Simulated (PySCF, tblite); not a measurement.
**CH3B2BrF radical: geometry, infrared bands and EPR parameters**

Wanted: the infrared bands and EPR parameters of CH3B2BrF radical (`FB[CH]BBr`), by calculation.

Programs: tblite 0.8.0 and PySCF 2.14.0, with density-fitted response routines of our own. Each step states its level of theory. These are calculated values for one molecule in the gas phase, unless marked as measured. Atoms count from 0, in the outputs and in this text.

## Step 1: The starting structure

8 atoms, charge 0, multiplicity 2; geometry from: force field or distance geometry start.

Bonds of the start (Å): F0–B1 1.45, B1–C2 1.60, C2–B3 1.59, B3–Br4 2.01, B1–H5 1.19, C2–H6 1.09, B3–H7 1.18.

## Step 2: Optimising the geometry with GFN2-xTB

What the job is given:

```
{"job": {"kind": "relax", "xc": "GFN2-xTB", "basis": "xTB"}, "charge": 0, "multiplicity": 2}
F     -0.499600     1.746100    -0.364700
B     -1.187000     0.490600    -0.108900
C     -0.399100    -0.667300     0.669300
B      1.042800    -0.744600    -0.006400
Br     2.335700     0.789800     0.106100
H     -1.910200     0.138100    -0.981800
H     -0.368700    -0.520800     1.749900
H      0.995200    -1.222600    -1.088100
```

Launch:

```sh
> OMP_NUM_THREADS=1 python probes_run.py task.json out
```

This one command runs all jobs of the session in turn.

**Question.** This job is followed by: GFN2-xTB harmonic vibrations, gas phase; UKS B3LYP, def2-TZVP-core on Br, pcH-1 on B C F H, non-relativistic, mean-field spin-orbit, GIAO. What will the session give for the following? strongest single infrared mode (GFN2-xTB); zero-point energy (GFN2-xTB); g(iso) (B3LYP); ⟨S²⟩; largest a(iso); potential on the surface of density 0.002 e/bohr³, 1st and 99th percentile.

The runs gave:

| quantity | value |
| --- | --- |
| strongest single infrared mode (GFN2-xTB) | 1290 cm⁻¹, 609 km/mol |
| zero-point energy (GFN2-xTB) | 26.3 kcal/mol |
| g(iso) (B3LYP) | 2.01834 |
| ⟨S²⟩ | 0.753 (exact 0.75) |
| largest a(iso) | 13C on C2, 42.2 MHz |
| potential on the surface of density 0.002 e/bohr³, 1st and 99th percentile | -0.68 V and 1.51 V |

**Reading.** The optimisation took 76 steps and gained 1.848 eV; among the close pairs (by a distance rule), F0–B1 changed most, from 1.454 to 1.321 Å. All 18 modes are real, so the xTB geometry is a minimum. The strongest single mode, at 1290 cm⁻¹, moves mainly B1 and C2. Unscaled tight-binding wavenumbers are off by several per cent, some by more. Its intensities can rank the bands wrongly. Most of the unpaired spin sits on C2 (0.82 e). The isotropic g lies 16.0 ppt above the free-electron value. The hyperfine terms hold no scalar relativity, which the heavier nuclei need. These values are for one conformer; the search (at its own cheap level) found 1 more, at 0.53 kcal/mol, and measured spectra average over such forms.

Wall time with 8 atoms in the input: PySCF, 74 s, on one thread of Arm Neoverse V2. The hosts were shared with other jobs, which can slow a run.
